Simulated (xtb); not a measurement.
# GFN1-xTB run of doublet [AlH5SO3]+, part 2 of 2

xtb 6.7.1. Earlier steps stand in the parts before.

## (3) A single-point energy at GFN1-xTB (ALPB dioxane)

mol.coord reads:

```
$coord
     -3.419648395123     -0.703734008811     -0.928800390254  o
     -0.487927285378     -0.879667511013      0.417629473542  al
     -0.192185146874     -0.765339080473      3.631486693693  o
      1.836813793136     -2.365937108031     -1.271974654486  o
      0.804078466028      3.646037584853     -0.408558788144  s
     -4.904595183854     -0.584870235572      0.090706853982  h
      1.035758888907     -1.777287420211      4.483753175900  h
      1.429577813279     -3.289635237749     -2.768826717802  h
      3.300595649271      3.190424616206     -0.301222344265  h
      0.754567641563      3.433254423220     -2.938335151181  h
$end
```

The run is started by

```console
$ xtb mol.coord --gfn 1 --chrg 1 --uhf 1 --alpb dioxane --sp --pop > mol.out 2> xtb.err
```

The log of the run:

```text
* xtb version 6.7.1
   ID    Z sym.   atoms
    1    8 o      1, 3, 4
    2   13 al     2
    3   16 s      5
    4    1 h      6-10

           -------------------------------------------------
          |                Calculation Setup                |
           -------------------------------------------------

          program call               : xtb mol.coord --gfn 1 --chrg 1 --uhf 1 --alpb dioxane --sp --pop
          coordinate file            : mol.coord
          omp threads                :                     1

           -------------------------------------------------
          |                 G F N 1 - x T B                 |
           -------------------------------------------------

      * Hamiltonian:
        H0-scaling (s, p, d)           1.850000    2.250000    2.000000
        zeta-weighting                 0.000000
      * Dispersion:
        s8                             2.400000
        a1                             0.630000
        a2                             5.000000
        s9                             0.000000
      * Repulsion:
        kExp                           1.500000
        rExp                           1.000000
      * Coulomb:
        alpha                          2.000000
        third order                    atomic
        anisotropic                    false
      * Halogen bond correction:
        rad-scale                      1.300000
        damping                        0.440000

      * Solvation model:               ALPB
        Solvent                        dioxane
        Parameter file                 internal GFN1-xTB/ALPB
        Dielectric constant                2.2099E+00
        Reference state                gsolv [1 M gas/solution]
        Free energy shift                  2.6303E-03 Eh       1.6505E+00 kcal/mol
        Temperature                        2.9815E+02 K
        Density                            1.0300E+00 kg/L
        Solvent mass                       8.8110E+01 g/mol
        Interaction kernel             P16
        Born radius scaling (c1)           1.0935E+00
        Born radii integrator          GBOBC
        Born offset                        0.0000E+00 a0       0.0000E+00 AA
        H-bond correction              true
        Ion screening                  false
        Surface tension                    1.0000E-05 Eh       1.5569E+01 dyn/cm
        Grid points                               230 per atom

          ...................................................
          :                      SETUP                      :
          :.................................................:
          :  # basis functions                  42          :
          :  # atomic orbitals                  40          :
          :  # shells                           22          :
          :  # electrons                        31          :
          :  # halogen bonds                     0          :
          :  max. iterations                   250          :
          :  Hamiltonian                  GFN1-xTB          :
          :  restarted?                      false          :
          :  GBSA solvation                   true          :
          :  PC potential                    false          :
          :  electronic temp.          300.0000000     K    :
          :  accuracy                    1.0000000          :
          :  -> integral cutoff          0.2500000E+02      :
          :  -> integral neglect         0.1000000E-07      :
          :  -> SCF convergence          0.1000000E-05 Eh   :
          :  -> wf. convergence          0.2000000E-04 e    :
          :  Broyden damping             0.4000000          :
          :  net charge                          1          :
          :  unpaired electrons                  1          :
          ...................................................

 iter      E             dE          RMSdq      gap      omega  full diag
   1    -21.4911169 -0.214911E+02  0.628E+00    6.68       0.0  T
   2    -21.4844072  0.670971E-02  0.391E+00    5.46       1.0  T
   3    -21.4977545 -0.133473E-01  0.338E+00    6.61       1.0  T
   4    -21.5764817 -0.787272E-01  0.821E-01    6.87       1.0  T
   5    -21.5632115  0.132703E-01  0.107E+00    6.77       1.0  T
   6    -21.5832889 -0.200774E-01  0.264E-01    6.81       1.0  T
   7    -21.5839783 -0.689400E-03  0.167E-01    6.80       1.0  T
   8    -21.5840132 -0.349674E-04  0.148E-01    6.78       1.0  T
   9    -21.5842382 -0.224971E-03  0.101E-01    6.80       1.0  T
  10    -21.5843711 -0.132917E-03  0.524E-02    6.80       1.0  T
  11    -21.5844094 -0.382655E-04  0.218E-02    6.80       1.5  T
  12    -21.5844173 -0.791501E-05  0.283E-03    6.80      11.2  T
  13    -21.5844174 -0.704807E-07  0.205E-03    6.79      15.4  T
  14    -21.5844175 -0.750594E-07  0.132E-04    6.79     238.8  T
  15    -21.5844175 -0.226816E-09  0.565E-05    6.79     560.1  T

   *** convergence criteria satisfied after 15 iterations ***

         #    Occupation            Energy/Eh            Energy/eV
      -------------------------------------------------------------
         1        2.0000           -1.0599913             -28.8438
       ...           ...                  ...                  ...
        10        2.0000           -0.6299477             -17.1417
        11        2.0000           -0.6168975             -16.7866
        12        2.0000           -0.6039026             -16.4330
        13        2.0000           -0.6017736             -16.3751
        14        1.9921           -0.5880857             -16.0026
        15        1.9766           -0.5870401             -15.9742
        16        1.0313           -0.5802332             -15.7889 (HOMO)
        17                         -0.3305252              -8.9940 (LUMO)
        18                         -0.3132985              -8.5253
        19                         -0.2899321              -7.8895
        20                         -0.2270019              -6.1770
        21                         -0.2265232              -6.1640
       ...                                ...                  ...
        40                          0.9701675              26.3996
      -------------------------------------------------------------
                  HL-Gap            0.2497080 Eh            6.7949 eV
             Fermi-level           -0.5194368 Eh          -14.1346 eV

 SCC (total)                   0 d,  0 h,  0 min,  0.008 sec
 SCC setup                      ...        0 min,  0.000 sec (  2.052%)
 Dispersion                     ...        0 min,  0.000 sec (  0.200%)
 classical contributions        ...        0 min,  0.000 sec (  0.065%)
 integral evaluation            ...        0 min,  0.002 sec ( 20.209%)
 iterations                     ...        0 min,  0.003 sec ( 42.067%)
 molecular gradient             ...        0 min,  0.003 sec ( 34.241%)
 printout                       ...        0 min,  0.000 sec (  1.074%)

         :::::::::::::::::::::::::::::::::::::::::::::::::::::
         ::                     SUMMARY                     ::
         :::::::::::::::::::::::::::::::::::::::::::::::::::::
         :: total energy             -21.482186925872 Eh    ::
         :: w/o Gsasa/hb/shift       -21.477169671198 Eh    ::
         :: gradient norm              0.038434291599 Eh/a0 ::
         :: HOMO-LUMO gap              6.794899400704 eV    ::
         ::.................................................::
         :: SCC energy               -21.584417450532 Eh    ::
         :: -> electrostatic           0.226795030217 Eh    ::
         :: -> Gsolv                  -0.075115880298 Eh    ::
         ::    -> Gelec               -0.070098625624 Eh    ::
         ::    -> Gsasa               -0.004660123875 Eh    ::
         ::    -> Ghb                 -0.002987430257 Eh    ::
         ::    -> Gshift               0.002630299458 Eh    ::
         :: repulsion energy           0.105429811981 Eh    ::
         :: dispersion energy         -0.003199287320 Eh    ::
         :: halogen bond corr.         0.000000000000 Eh    ::
         :: add. restraining           0.000000000000 Eh    ::
         :: total charge               1.000000000726 e     ::
         :::::::::::::::::::::::::::::::::::::::::::::::::::::

           -------------------------------------------------
          |                Property Printout                |
           -------------------------------------------------

    * Orbital Energies and Occupations

         #    Occupation            Energy/Eh            Energy/eV
      -------------------------------------------------------------
         1        2.0000           -1.0599913             -28.8438
       ...           ...                  ...                  ...
         4        2.0000           -0.8249053             -22.4468
         5        2.0000           -0.6918929             -18.8274
         6        2.0000           -0.6851825             -18.6448
         7        2.0000           -0.6789501             -18.4752
         8        2.0000           -0.6728828             -18.3101
         9        2.0000           -0.6681859             -18.1823
        10        2.0000           -0.6299477             -17.1417
        11        2.0000           -0.6168975             -16.7866
        12        2.0000           -0.6039026             -16.4330
        13        2.0000           -0.6017736             -16.3751
        14        1.9921           -0.5880857             -16.0026
        15        1.9766           -0.5870401             -15.9742
        16        1.0313           -0.5802332             -15.7889 (HOMO)
        17                         -0.3305252              -8.9940 (LUMO)
        18                         -0.3132985              -8.5253
        19                         -0.2899321              -7.8895
        20                         -0.2270019              -6.1770
        21                         -0.2265232              -6.1640
        22                         -0.2261627              -6.1542
        23                         -0.2122904              -5.7767
        24                         -0.2060656              -5.6073
        25                         -0.1805183              -4.9122
        26                         -0.1784615              -4.8562
        27                         -0.1300902              -3.5399
       ...                                ...                  ...
        40                          0.9701675              26.3996
      -------------------------------------------------------------
                  HL-Gap            0.2497080 Eh            6.7949 eV
             Fermi-level           -0.5194368 Eh          -14.1346 eV

  Mulliken/CM5 charges         n(s)   n(p)   n(d)
     1     -0.55528 -0.73813   1.686  4.870  0.000
     2      0.74138  0.72906   0.640  1.062  0.557
     3     -0.54947 -0.73206   1.686  4.864  0.000
     4     -0.56418 -0.74766   1.687  4.877  0.000
     5      0.07921 -0.04020   1.928  4.002 -0.009
     6      0.42071  0.60202   0.579  0.000  0.000
     7      0.42056  0.60198   0.579  0.000  0.000
     8      0.41899  0.60042   0.581  0.000  0.000
     9      0.29440  0.36266   0.706  0.000  0.000
    10      0.29366  0.36192   0.706  0.000  0.000

Wiberg/Mayer (AO) data.
largest (>0.10) Wiberg bond orders for each atom

 ---------------------------------------------------------------------------
     #   Z sym  total        # sym  WBO       # sym  WBO       # sym  WBO
 ---------------------------------------------------------------------------
     1   8      2.162 --     2      1.061     6      0.793     5      0.113
     2  13      3.653 --     1      1.061     3      1.059     4      1.054
                             5      0.380
     3   8      2.166 --     2      1.059     7      0.793     5      0.122
     4   8      2.158 --     2      1.054     8      0.794     5      0.116
     5  16      2.525 --    10      0.896     9      0.895     2      0.380
                             3      0.122     4      0.116     1      0.113
     6   1      0.823 --     1      0.793
     7   1      0.824 --     3      0.793
     8   1      0.825 --     4      0.794
     9   1      0.915 --     5      0.895
    10   1      0.915 --     5      0.896
 ---------------------------------------------------------------------------

Topologies differ in total number of bonds
Writing topology from bond orders to xtbtopo.mol

 dipole moment from electron density (au)
     X       Y       Z
   0.8292   1.1513  -0.6939  total (Debye):    4.014

           -------------------------------------------------
          | TOTAL ENERGY              -21.482186925872 Eh   |
          | GRADIENT NORM               0.038434291599 Eh/α |
          | HOMO-LUMO GAP               6.794899400704 eV   |
           -------------------------------------------------

------------------------------------------------------------------------
------------------------------------------------------------------------
 total:
 * wall-time:     0 d,  0 h,  0 min,  0.013 sec
 *  cpu-time:     0 d,  0 h,  0 min,  0.013 sec
 * ratio c/w:     1.000 speedup
 SCF:
 * wall-time:     0 d,  0 h,  0 min,  0.008 sec
 *  cpu-time:     0 d,  0 h,  0 min,  0.008 sec
 * ratio c/w:     1.000 speedup
```

Standard error:

```text
normal termination of xtb
```

Run time: 0.021 s. Hardware: 1 thread of Arm Neoverse V2, shared host.

## (4) Outcome

This closing draws on all 2 parts.

At GFN1-xTB:

| quantity | value |
| --- | --- |
| gas phase: total energy | -21.40852 Eh |
| gas phase: HOMO energy (partly filled) | -18.54 eV |
| gas phase: LUMO energy | -11.88 eV |
| gas phase: dispersion energy | -8.40 kJ/mol |
| ALPB, dioxane: total energy | -21.48219 Eh |
| ALPB, dioxane: HOMO energy (partly filled) | -15.79 eV |
| ALPB, dioxane: LUMO energy | -8.99 eV |
| ALPB, dioxane: dispersion energy | -8.40 kJ/mol |
| ALPB, dioxane: solvent term in the energy | -197.2 kJ/mol |
| energy change from gas to solvent at fixed shape | -2.005 eV |

**Reading.** The solvent model (ALPB, dioxane) lowers the energy by 2.00 eV (−193 kJ/mol) at the same shape. Mulliken charges (ALPB, dioxane) run from -0.56 on O4 to +0.74 on Al2.
